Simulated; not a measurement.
# CsRh3: a trial structure relaxed

Aim: relax a trial structure of CsRh3 and see where it ends.

Method: DFT PBE, scalar-relativistic, plane waves, PAW.

1 further run of the same task is left out (it didn't finish).

## Step 1: Starting point

Symmetry: Im-3m, No. 229, cubic system. The conventional cell has a = 5.755 Å, b = 5.755 Å, c = 5.755 Å, α = 90.00°, β = 90.00°, γ = 90.00°. Cs (site symmetry m-3m) has 6 Rh at 2.88 Å as nearest neighbours. Rh (site symmetry 4/mmm) has 2 Cs at 2.88 Å and 4 Rh at 2.88 Å as nearest neighbours.

Structure file:

```
CELL_PARAMETERS angstrom
-2.87762 2.87762 2.87762
2.87762 -2.87762 2.87762
2.87762 2.87762 -2.87762
ATOMIC_POSITIONS crystal
Cs 0.00000 0.00000 0.00000
Rh 0.00000 0.50000 0.50000
Rh 0.50000 0.00000 0.50000
Rh 0.50000 0.50000 0.00000
```

The cell is invented: random cell by space group and Wyckoff sites (Im-3m, No. 229). The dimensions are guesses.

## Step 2: The guess as it stands, on a coarse mesh

File input.yaml:

```yaml
crystal:
  lattice:
    - [-2.87761792, 2.87761792, 2.87761792]
    - [2.87761792, -2.87761792, 2.87761792]
    - [2.87761792, 2.87761792, -2.87761792]
  atoms:
    - { symbol: Cs, position: [0.0, 0.0, 0.0] }
    - { symbol: Rh, position: [0.0, 0.5, 0.5] }
    - { symbol: Rh, position: [0.5, 0.0, 0.5] }
    - { symbol: Rh, position: [0.5, 0.5, 0.0] }
basis:
  ecutwfc: 420
kpoints:
  mp_grid: { grid: [4, 4, 4] }
hamiltonian:
  xc: pbe
scf:
  occupations: { method: gaussian, width: 0.1 }
  lower_state_search: "off"
output:
  forces: true
  stress: true
  eigenvalues: true
```

The run is started by

```sh
$ dft run input.yaml --threads 1 --pin off --max-ram 2048MiB --backend cpu --events-out ev --progress --plain --runs-dir out
```

Log, shortened:

```text
Warning: RAYON_NUM_THREADS=1 ignored (pool sized by the plan → 1); use --threads N
[...]
Pseudopotentials: kind: paw
Pseudopotential: Cs, paw, valence charge 9, recommended cutoff 420 eV (normal), Cs.paw
Pseudopotential: Rh, paw, valence charge 17, recommended cutoff 420 eV (normal), Rh.paw
Functional definition: PBE
[...]
Crystal: 4 atoms, lattice volume = 95.315 Å³
Basis set: ecut = 420 eV, 1865 PW (Γ), exchange–correlation on 72×72×72 points (8 copies of the dense FFT grid, shifted against one another)
Bands: 36, of which v1, the nominal top of the filled ones, is band 30 counted from 1 (29 counted from 0)
Symmetry: 48 space group operations
Space group: Im-3m (ITA 229), of the structure as read, at distance tolerance 4.6e-5 Å
k-points: 8 of 64
[...]
SCF iter   1: F=—  HF=-24873.573940 eV  |F-HF|=—  |Δ(HF+E_count)|=         —  Δρ=3.99e-2  dr2=1.11e0  ethr=1.77e-3  ⟨swp⟩=5.6  Hψ=1115  notcnv=0
[...]
SCF iter   8: F=-24873.338327 eV  HF=-24873.338327 eV  |F-HF|=9.49e-9  |Δ(HF+E_count)|=   5.80e-7  Δρ=5.82e-6  dr2=2.05e-8  ethr=1.67e-10  ⟨swp⟩=6.2  Hψ=1234  notcnv=0
[...]
SCF converged after 8 iterations
Free energy (F): -24873.338327 eV
[...]
E sigma→0 (E₀):  -24873.297944 eV
Entropy (-TS):   -0.080766 eV (-20.192 meV/atom)
Fermi energy:    11.505056 eV
[...]
--- Forces (eV/Å), atoms counted from 1 ---
  atom   1  Cs    -0.00000000     0.00000000    -0.00000000
  atom   2  Rh     0.00000000    -0.00000000    -0.00000000
  atom   3  Rh     0.00000000    -0.00000000    -0.00000000
  atom   4  Rh     0.00000000    -0.00000000    -0.00000000
[...]
--- Stress (GPa, compression-positive) ---
       -8.947797       0.000000       0.000000
        0.000000      -8.947797       0.000000
        0.000000       0.000000      -8.947797
  P = ⅓ Tr σ = -8.9478 GPa (-89.478 kbar)
--- Band table (eV; the first three rows and the last of 8) ---
[...]
```

Wall time 1.6 s (1 thread of Arm Neoverse V2, shared host); peak memory 0.34 GiB.

Read-out: pressure -8.9 GPa, largest force 0.00 eV/Å, gap on this mesh none (metal). A guess like this is first relaxed loosely on the coarse mesh.

## Step 3: A loose first relaxation

input.yaml: that of step 2 with these lines changed.

```diff
@@ -23 +23,6 @@
   eigenvalues: true
+relax:
+  adjacent_minimum: "off"
+  f_tol: 0.04
+  max_steps: 70
+  cell: { stress_tol: 0.4 }
```

The run is started by

```sh
$ dft run input.yaml --threads 1 --pin off --max-ram 2048MiB --backend cpu --events-out ev --progress --plain --runs-dir out
```

Log:

```text
Warning: RAYON_NUM_THREADS=1 ignored (pool sized by the plan → 1); use --threads N
Engine: dft, aarch64-unknown-linux-gnu
Pseudopotentials: kind: paw
Pseudopotential: Cs, paw, valence charge 9, recommended cutoff 420 eV (normal), Cs.paw
Pseudopotential: Rh, paw, valence charge 17, recommended cutoff 420 eV (normal), Rh.paw
Functional definition: PBE
  parameter kappa = 0.804
  parameter beta = 0.06672455060314922
  exchange = pbe_x(kappa = kappa, mu = beta*pi^2/3)
  correlation = pbe_c(beta = beta)
Crystal: 4 atoms, lattice volume = 95.315 Å³
Basis set: ecut = 420 eV, 1865 PW (Γ), exchange–correlation on 72×72×72 points (8 copies of the dense FFT grid, shifted against one another)
Bands: 36, of which v1, the nominal top of the filled ones, is band 30 counted from 1 (29 counted from 0)
Symmetry: 48 space group operations
Space group: Im-3m (ITA 229), of the structure as read, at distance tolerance 4.6e-5 Å
k-points: 8 of 64
Non-local potential: Cs, projectors of the file, l = 0: 3, l = 1: 2, l = 2: 2, l = 3: 2
Non-local potential: Rh, projectors of the file, l = 0: 3, l = 1: 2, l = 2: 2, l = 3: 1
PAW form: soft (Blöchl's): semilocal exchange-correlation on the pseudo side does not see the compensation charge
PAW one-centre angular grid: Cs, 194 points (default); XC on 64 Gauss nodes
PAW one-centre angular grid: Rh, 590 points (default); XC on 64 Gauss nodes
Initial density: superposition of atomic densities (neutral atoms: chi_scale 0, normalization atom), corrected by the library's trained network
Initial wavefunctions: pseudopotential atomic-orbital guess
Functional: x = pbe(κ = 0.804, μ = 0.2195149727645171), c = pbe(β = 0.06672455060314922)
SCF iter   1: F=—  HF=-24873.573940 eV  |F-HF|=—  |Δ(HF+E_count)|=         —  Δρ=3.99e-2  dr2=1.11e0  ethr=1.77e-3  ⟨swp⟩=5.6  Hψ=1115  notcnv=0
preconditioner: auto → Kerker (q_TF=auto, 2.526 Å⁻¹)  [metal: Δε(μ)=0.034 eV  Ē_g=6.050 eV  σ=0.100 eV  W_gap=0.19  n_scr=18 (ndim 8)  ℏωp=22.8 eV  f_vac=0.002  D(μ)=10.47/eV (n_scr^D=140)]
SCF iter   2: F=—  HF=-24873.415896 eV  |F-HF|=—  |Δ(HF+E_count)|=   1.58e-1  Δρ=2.03e-2  dr2=3.52e-1  ethr=1.77e-3  ⟨swp⟩=1.6  Hψ=364  notcnv=0
SCF iter   3: F=—  HF=-24873.341975 eV  |F-HF|=—  |Δ(HF+E_count)|=   7.39e-2  Δρ=4.94e-3  dr2=1.48e-2  ethr=5.86e-4  ⟨swp⟩=2.0  Hψ=425  notcnv=0  defer=5
SCF iter   4: F=—  HF=-24873.339594 eV  |F-HF|=—  |Δ(HF+E_count)|=   2.38e-3  Δρ=2.65e-3  dr2=6.72e-3  ethr=2.47e-5  ⟨swp⟩=2.8  Hψ=479  notcnv=0  defer=5
SCF iter   5: F=—  HF=-24873.338291 eV  |F-HF|=—  |Δ(HF+E_count)|=   1.30e-3  Δρ=5.95e-4  dr2=1.80e-4  ethr=1.12e-5  ⟨swp⟩=2.2  Hψ=350  notcnv=0  defer=5
SCF iter   6: F=—  HF=-24873.338332 eV  |F-HF|=—  |Δ(HF+E_count)|=   4.05e-5  Δρ=2.31e-4  dr2=4.14e-5  ethr=2.99e-7  ⟨swp⟩=2.0  Hψ=422  notcnv=0  defer=5
SCF iter   7: F=—  HF=-24873.338327 eV  |F-HF|=—  |Δ(HF+E_count)|=   4.02e-6  Δρ=1.06e-4  dr2=4.38e-6  ethr=6.91e-8  ⟨swp⟩=2.0  Hψ=368  notcnv=0  defer=5
SCF iter   8: F=-24873.338327 eV  HF=-24873.338327 eV  |F-HF|=9.49e-9  |Δ(HF+E_count)|=   5.80e-7  Δρ=5.82e-6  dr2=2.05e-8  ethr=1.67e-10  ⟨swp⟩=6.2  Hψ=1234  notcnv=0
SCF 1 converged in 8 iterations: F = -24873.338327 eV  dr2 = 2.05e-8
relax step   1: F+E_penalty+E_count = -24873.33832693 eV  Δ(F+E_penalty+E_count) = +0.000e0 eV  max|allowed force component| = 3.674e-29 eV/Å  Δτ_max = 0.0000 Å  P = -8.948 GPa  Ω = 95.315 Å³  (8 SCF iters, dr2 threshold 1.00e-7 eV, accepted)
Crystal: 4 atoms, lattice volume = 82.043 Å³
Basis set: ecut = 420 eV, 1553 PW (Γ), exchange–correlation on 72×72×72 points (8 copies of the dense FFT grid, shifted against one another)
Initial density: handed on by an earlier stage of this run
Initial wavefunctions: those handed on with the density
iter 1 solved again at ethr=2.09e-4 eV; its pass at ethr=3.10e-3 eV (dr2=1.25e-1 eV) is discarded
SCF iter   1: F=—  HF=-24873.865438 eV  |F-HF|=—  |Δ(HF+E_count)|=         —  Δρ=1.67e-2  dr2=1.30e-1  ethr=2.09e-4  ⟨swp⟩=1.0  Hψ=1330  notcnv=0
preconditioner: auto → Kerker (q_TF=auto, 2.590 Å⁻¹)  [metal: Δε(μ)=0.005 eV  Ē_g=6.581 eV  σ=0.100 eV  W_gap=0.03  n_scr=18 (ndim 8)  ℏωp=24.6 eV  f_vac=0.000  D(μ)=17.49/eV (n_scr^D=320)]
SCF iter   2: F=—  HF=-24873.842883 eV  |F-HF|=—  |Δ(HF+E_count)|=   2.26e-2  Δρ=7.51e-3  dr2=3.55e-2  ethr=2.09e-4  ⟨swp⟩=1.0  Hψ=288  notcnv=0
SCF iter   3: F=—  HF=-24873.833656 eV  |F-HF|=—  |Δ(HF+E_count)|=   9.23e-3  Δρ=1.39e-3  dr2=1.63e-3  ethr=5.92e-5  ⟨swp⟩=2.4  Hψ=418  notcnv=0
SCF iter   4: F=—  HF=-24873.833267 eV  |F-HF|=—  |Δ(HF+E_count)|=   3.89e-4  Δρ=4.23e-4  dr2=1.27e-4  ethr=2.72e-6  ⟨swp⟩=2.0  Hψ=376  notcnv=0
SCF iter   5: F=—  HF=-24873.833260 eV  |F-HF|=—  |Δ(HF+E_count)|=   7.06e-6  Δρ=1.26e-4  dr2=1.10e-5  ethr=2.11e-7  ⟨swp⟩=2.2  Hψ=443  notcnv=0
SCF iter   6: F=—  HF=-24873.833264 eV  |F-HF|=—  |Δ(HF+E_count)|=   4.20e-6  Δρ=5.29e-5  dr2=1.33e-6  ethr=1.83e-8  ⟨swp⟩=2.0  Hψ=360  notcnv=0
SCF iter   7: F=-24873.833264 eV  HF=-24873.833264 eV  |F-HF|=2.39e-8  |Δ(HF+E_count)|=   6.28e-7  Δρ=1.78e-5  dr2=1.06e-7  ethr=6.67e-10  ⟨swp⟩=5.8  Hψ=1084  notcnv=0
SCF 2 converged in 7 iterations: F = -24873.833264 eV  dr2 = 1.06e-7
relax step   2: F+E_penalty+E_count = -24873.83326439 eV  Δ(F+E_penalty+E_count) = -4.949e-1 eV  max|allowed force component| = 4.175e-29 eV/Å  Δτ_max = 0.0000 Å  P = -1.738 GPa  Ω = 82.043 Å³  energy of the carried Pulay correction = +3.164e-3 eV  (7 SCF iters, dr2 threshold 4.00e-7 eV, accepted)
Crystal: 4 atoms, lattice volume = 79.382 Å³
Basis set: ecut = 420 eV, 1505 PW (Γ), exchange–correlation on 72×72×72 points (8 copies of the dense FFT grid, shifted against one another)
iter 1 solved again at ethr=2.18e-5 eV; its pass at ethr=3.10e-3 eV (dr2=1.31e-2 eV) is discarded
SCF iter   1: F=—  HF=-24873.845443 eV  |F-HF|=—  |Δ(HF+E_count)|=         —  Δρ=6.47e-3  dr2=1.29e-2  ethr=2.18e-5  ⟨swp⟩=1.6  Hψ=1276  notcnv=0
preconditioner: auto → Kerker (q_TF=auto, 2.604 Å⁻¹)  [metal: Δε(μ)=0.019 eV  Ē_g=6.788 eV  σ=0.100 eV  W_gap=0.11  n_scr=18 (ndim 8)  ℏωp=25.0 eV  f_vac=0.000  D(μ)=16.70/eV (n_scr^D=320)]
SCF iter   2: F=—  HF=-24873.843432 eV  |F-HF|=—  |Δ(HF+E_count)|=   2.01e-3  Δρ=1.91e-3  dr2=2.40e-3  ethr=2.15e-5  ⟨swp⟩=1.0  Hψ=288  notcnv=0
SCF iter   3: F=—  HF=-24873.842844 eV  |F-HF|=—  |Δ(HF+E_count)|=   5.88e-4  Δρ=6.09e-4  dr2=3.40e-4  ethr=4.00e-6  ⟨swp⟩=2.0  Hψ=354  notcnv=0
SCF iter   4: F=—  HF=-24873.842740 eV  |F-HF|=—  |Δ(HF+E_count)|=   1.04e-4  Δρ=1.23e-4  dr2=1.33e-5  ethr=5.67e-7  ⟨swp⟩=2.1  Hψ=396  notcnv=0
SCF iter   5: F=—  HF=-24873.842739 eV  |F-HF|=—  |Δ(HF+E_count)|=   1.23e-6  Δρ=4.10e-5  dr2=8.12e-7  ethr=2.22e-8  ⟨swp⟩=2.4  Hψ=417  notcnv=0
SCF iter   6: F=-24873.842739 eV  HF=-24873.842739 eV  |F-HF|=1.26e-8  |Δ(HF+E_count)|=   3.69e-7  Δρ=9.80e-6  dr2=6.43e-8  ethr=6.67e-10  ⟨swp⟩=5.1  Hψ=1038  notcnv=0
SCF 3 converged in 6 iterations: F = -24873.842739 eV  dr2 = 6.43e-8
relax step   3: F+E_penalty+E_count = -24873.84273929 eV  Δ(F+E_penalty+E_count) = -9.475e-3 eV  max|allowed force component| = 3.440e-29 eV/Å  Δτ_max = 0.0000 Å  P = +0.763 GPa  Ω = 79.382 Å³  energy of the carried Pulay correction = +3.856e-3 eV  (6 SCF iters, dr2 threshold 4.00e-7 eV, accepted)
Crystal: 4 atoms, lattice volume = 80.146 Å³
iter 1 solved again at ethr=2.05e-6 eV; its pass at ethr=3.10e-3 eV (dr2=1.23e-3 eV) is discarded
SCF iter   1: F=—  HF=-24873.844573 eV  |F-HF|=—  |Δ(HF+E_count)|=         —  Δρ=1.97e-3  dr2=1.23e-3  ethr=2.05e-6  ⟨swp⟩=2.0  Hψ=1268  notcnv=0
preconditioner: auto → Kerker (q_TF=auto, 2.600 Å⁻¹)  [metal: Δε(μ)=0.056 eV  Ē_g=6.696 eV  σ=0.100 eV  W_gap=0.29  n_scr=18 (ndim 8)  ℏωp=24.9 eV  f_vac=0.000  D(μ)=16.84/eV (n_scr^D=320)]
SCF iter   2: F=—  HF=-24873.844388 eV  |F-HF|=—  |Δ(HF+E_count)|=   1.85e-4  Δρ=5.68e-4  dr2=2.18e-4  ethr=2.04e-6  ⟨swp⟩=1.0  Hψ=288  notcnv=0
SCF iter   3: F=—  HF=-24873.844334 eV  |F-HF|=—  |Δ(HF+E_count)|=   5.44e-5  Δρ=1.87e-4  dr2=3.27e-5  ethr=3.63e-7  ⟨swp⟩=1.6  Hψ=296  notcnv=0
SCF iter   4: F=—  HF=-24873.844322 eV  |F-HF|=—  |Δ(HF+E_count)|=   1.12e-5  Δρ=3.66e-5  dr2=8.92e-7  ethr=5.46e-8  ⟨swp⟩=2.0  Hψ=406  notcnv=0
iter 5 did not close the SCF: its close was put off for the readings that it lacked (scf_convergence_deferred on its scf_iter line)
SCF iter   5: F=-24873.844323 eV  HF=-24873.844322 eV  |F-HF|=1.83e-8  |Δ(HF+E_count)|=   2.55e-8  Δρ=1.05e-5  dr2=6.18e-8  ethr=1.49e-9  ⟨swp⟩=2.1  Hψ=347  notcnv=0
SCF iter   6: F=-24873.844323 eV  HF=-24873.844323 eV  |F-HF|=1.21e-9  |Δ(HF+E_count)|=   2.38e-8  Δρ=2.23e-6  dr2=4.15e-9  ethr=1.03e-10  ⟨swp⟩=2.0  Hψ=903  notcnv=0
SCF 4 converged in 6 iterations: F = -24873.844323 eV  dr2 = 4.15e-9
relax step   4: F+E_penalty+E_count = -24873.84432251 eV  Δ(F+E_penalty+E_count) = -1.583e-3 eV  max|allowed force component| = 1.814e-28 eV/Å  Δτ_max = 0.0000 Å  P = -0.007 GPa  Ω = 80.146 Å³  energy of the carried Pulay correction = +3.655e-3 eV  (6 SCF iters, dr2 threshold 4.00e-7 eV, accepted)
Basis set: ecut = 420 eV, 1553 PW (Γ), exchange–correlation on 64×64×64 points (8 copies of the dense FFT grid, shifted against one another)
Initial wavefunctions: pseudopotential atomic-orbital guess (no wavefunctions were taken with the density)
iter 1 solved again at ethr=1.05e-6 eV; its pass at ethr=3.10e-3 eV (dr2=6.31e-4 eV) is discarded
SCF iter   1: F=—  HF=-24873.839785 eV  |F-HF|=—  |Δ(HF+E_count)|=         —  Δρ=4.15e-4  dr2=2.20e-5  ethr=1.05e-6  ⟨swp⟩=3.0  Hψ=1730  notcnv=0
preconditioner: auto → Kerker (q_TF=auto, 2.600 Å⁻¹)  [metal: Δε(μ)=0.007 eV  Ē_g=6.727 eV  σ=0.100 eV  W_gap=0.04  n_scr=18 (ndim 8)  ℏωp=24.9 eV  f_vac=0.000  D(μ)=16.89/eV (n_scr^D=320)]
SCF iter   2: F=—  HF=-24873.839799 eV  |F-HF|=—  |Δ(HF+E_count)|=   1.38e-5  Δρ=2.07e-4  dr2=4.90e-6  ethr=3.66e-8  ⟨swp⟩=2.5  Hψ=492  notcnv=0
SCF iter   3: F=—  HF=-24873.839797 eV  |F-HF|=—  |Δ(HF+E_count)|=   1.56e-6  Δρ=2.79e-5  dr2=1.06e-7  ethr=8.17e-9  ⟨swp⟩=2.1  Hψ=521  notcnv=0
iter 4 did not close the SCF: its close was put off for the readings that it lacked (scf_convergence_deferred on its scf_iter line)
SCF iter   4: F=-24873.839797 eV  HF=-24873.839797 eV  |F-HF|=1.74e-9  |Δ(HF+E_count)|=   1.36e-7  Δρ=3.07e-6  dr2=2.54e-9  ethr=1.77e-10  ⟨swp⟩=2.1  Hψ=517  notcnv=0
iter 5 did not close the SCF: its close was put off for the readings that it lacked (scf_convergence_deferred on its scf_iter line)
SCF iter   5: F=-24873.839797 eV  HF=-24873.839797 eV  |F-HF|=9.09e-11  |Δ(HF+E_count)|=   2.73e-9  Δρ=8.18e-7  dr2=3.37e-10  ethr=4.23e-12  ⟨swp⟩=2.1  Hψ=382  notcnv=0
SCF iter   6: F=-24873.839797 eV  HF=-24873.839797 eV  |F-HF|=0.00e0  |Δ(HF+E_count)|=  1.60e-10  Δρ=2.83e-7  dr2=2.25e-11  ethr=1.00e-12  ⟨swp⟩=2.0  Hψ=880  notcnv=0
SCF 5 converged in 6 iterations: F = -24873.839797 eV  dr2 = 2.25e-11
relax step   5: F+E_penalty+E_count = -24873.83979721 eV  Δ(F+E_penalty+E_count) = +4.525e-3 eV  max|allowed force component| = 1.833e-28 eV/Å  Δτ_max = 0.0000 Å  P = +0.004 GPa  Ω = 80.146 Å³  stress off target by 3.71e-3 GPa  SCF on the basis re-selected at this cell (its energy is not comparable with the rows above)  (6 SCF iters)
basis re-selected at this cell: Δ(F+E_penalty+E_count) = +4.525e-3 eV, ΔP = +0.011 GPa vs the last step (what re-selecting the basis moved, of the pressure what is left beyond the Pulay correction that the steps carried, after the strain that the cell walked since its last selection, with what the two solves' SCF thresholds leave and, on support functions, any second-order correction that the steps lacked; it is no measure of the basis error at this ecutwfc). The dense FFT grid was sized anew with the basis: this SCF ran on 32×32×32 points, the steps before it on 36×36×36, so part of this shift can come from that change (see relax.cell in the input reference). This SCF's stress stands 3.71e-3 GPa from its target on what of the cell is left free (relax.cell.stress_tol is 4.00e-1 GPa) and its largest allowed force component is 1.83e-28 eV/Å (relax.f_tol is 4.00e-2 eV/Å): within both
SCF converged after 6 iterations
Free energy (F): -24873.839797 eV
Harris-Foulkes:  -24873.839797 eV  (|F-HF|=0.00e0)
Internal energy: -24873.755322 eV  (E = F + TS)
E sigma→0 (E₀):  -24873.797559 eV
Entropy (-TS):   -0.084475 eV (-21.119 meV/atom)
Fermi energy:    14.713985 eV
--- Per-component energies (eV) ---
  E_band       = -546.391156
  E_kinetic    = 1872.171012
  E_local      = -6727.221966  (includes V_loc(G=0)·N_el)
  E_nonlocal   = 1109.334173
  E_hartree    = 2501.970295
  E_xc         = -838.102921
  E_vxc        = -959.921161  (∫ρ·V_xc dr)
  E_paw        = -15834.495025  (= ΣΔE_a)
  E_vpaw       = -844.696322  (= ΣTr[D̂ρ^β])
  E_aug_tail   = 0.002658  (compensation charges beyond the density's cutoff)
  E_ewald      = -6957.413549
  E_smearing   = -0.084475  (= −TS)
  E_closure    = 0.000000  (closes the sum)
  Σ components = -24873.839797   (vs F -24873.839797, Δ=0.00e0)
--- Forces (eV/Å), atoms counted from 1 ---
  atom   1  Cs    -0.00000000     0.00000000     0.00000000
  atom   2  Rh     0.00000000    -0.00000000     0.00000000
  atom   3  Rh     0.00000000     0.00000000     0.00000000
  atom   4  Rh     0.00000000    -0.00000000     0.00000000
  max |Σ_I F_I| component: 6.07e-28 eV/Å
--- Stress (GPa, compression-positive) ---
        0.003714       0.000000       0.000000
       -0.000000       0.003714       0.000000
       -0.000000      -0.000000       0.003714
  P = ⅓ Tr σ = 0.0037 GPa (0.037 kbar)
--- Band table (eV; the first three rows and the last of 8) ---
  k-point 0: bands = ["-62.8681", "-62.8176", "-62.8176", "-30.9411", "-30.9411", "-30.9411", "-30.8008", "-30.8008", "-30.8008", "-30.5907", "-30.5907", "-30.5907", "-7.0398", "6.1708", "6.1708", "6.1708", "10.3702", "10.8901", "10.8901", "10.8901", "11.3310", "11.3310", "13.1803", "13.1803", "13.9080", "14.0750", "14.0750", "14.0750", "14.9136", "14.9136", "14.9136", "16.6008", "19.0955", "19.0955", "19.0955", "22.0910"]
  k-point 1: bands = ["-62.8616", "-62.8240", "-62.8177", "-30.9414", "-30.8920", "-30.8904", "-30.8036", "-30.7999", "-30.7982", "-30.6433", "-30.6417", "-30.5915", "-6.9679", "5.4769", "5.7823", "5.9848", "11.0113", "11.3112", "11.5317", "11.5396", "11.7606", "11.8525", "13.2373", "13.6571", "13.7418", "13.8828", "14.2191", "14.3551", "14.7125", "14.7322", "14.7572", "15.3263", "16.6941", "18.4386", "19.7088", "21.3963"]
  k-point 2: bands = ["-62.8511", "-62.8345", "-62.8178", "-30.9417", "-30.8123", "-30.8019", "-30.7991", "-30.7690", "-30.7686", "-30.7638", "-30.7575", "-30.5924", "-6.8943", "4.9537", "5.4537", "5.8224", "11.3416", "12.3508", "12.5008", "12.5199", "12.6303", "12.6720", "12.9060", "13.1406", "13.1972", "13.2338", "13.7917", "13.8559", "14.0813", "14.6188", "14.7231", "15.6170", "17.0561", "18.0418", "19.7584", "20.0808"]
  k-point 7: bands = ["-62.8508", "-62.8508", "-62.8015", "-30.9480", "-30.9480", "-30.9480", "-30.7935", "-30.7935", "-30.7935", "-30.5922", "-30.5922", "-30.5922", "-6.9644", "5.7662", "5.7662", "5.7662", "11.3574", "11.3574", "11.5633", "11.8204", "11.8204", "11.8204", "12.8854", "12.8854", "13.7708", "13.7708", "13.7708", "14.0387", "14.8489", "14.8489", "14.8489", "17.7714", "17.7714", "17.7714", "18.0464", "18.0464"]
--- Relaxed structure (4 steps of the walk, 4 accepted, 1 SCFs on fresh bases) ---
  F+E_penalty+E_count = -24873.83979721 eV   max|allowed force component| = 1.833e-28 eV/Å   (the final SCF, on the basis selected at the relaxed cell)
  cell:  # Å, volume = 80.1465 Å³
    - [-2.7160732948386106, 2.7160732948386106, 2.7160732948386106]
    - [2.7160732948386106, -2.7160732948386106, 2.7160732948386106]
    - [2.7160732948386106, 2.7160732948386106, -2.7160732948386106]
  atoms:
    - { symbol: Cs, position: [1.2026111405448046e-35, -2.056639341859091e-35, -1.8300604313173928e-35] }
    - { symbol: Rh, position: [-1.8309790803300803e-34, 0.49999999999999994, 0.49999999999999994] }
    - { symbol: Rh, position: [0.49999999999999994, 4.203081978179012e-35, 0.49999999999999994] }
    - { symbol: Rh, position: [0.49999999999999994, 0.49999999999999994, 2.9208835725439106e-35] }
```

Wall time 7.4 s (1 thread of Arm Neoverse V2, shared host); peak memory 0.35 GiB.

Step by step:

```
step  energy from step 1 (eV/cell)  largest force component (eV/Å)  pressure (GPa)  volume (Å³)
   1                        0.0000                          0.0000           -8.95        95.31
   2                       -0.4949                          0.0000           -1.74        82.04
   3                       -0.5044                          0.0000            0.76        79.38
   4                       -0.5060                          0.0000           -0.01        80.15
   5                       -0.5015                          0.0000            0.00        80.15
```

Step 1 is the start. Step 5 repeats the geometry before it on a plane-wave basis chosen anew for that cell, so its energy need not be comparable with the rows above.

Lengths and angles in the start's conventional setting:

|  | before | after | change |
| --- | --- | --- | --- |
| a (Å) | 5.755 | 5.432 | -5.6 % |
| b (Å) | 5.755 | 5.432 | -5.6 % |
| c (Å) | 5.755 | 5.432 | -5.6 % |
| volume (Å³/atom) | 23.83 | 20.04 | -15.9 % |
| shortest distance (Å) | 2.878 | 2.716 | -5.6 % |
| space group (0.01 Å) | Im-3m | Im-3m | same |

The run keeps the 48 symmetry operations of the start, so it could not have lowered the symmetry.

[end of part 1 of 2]
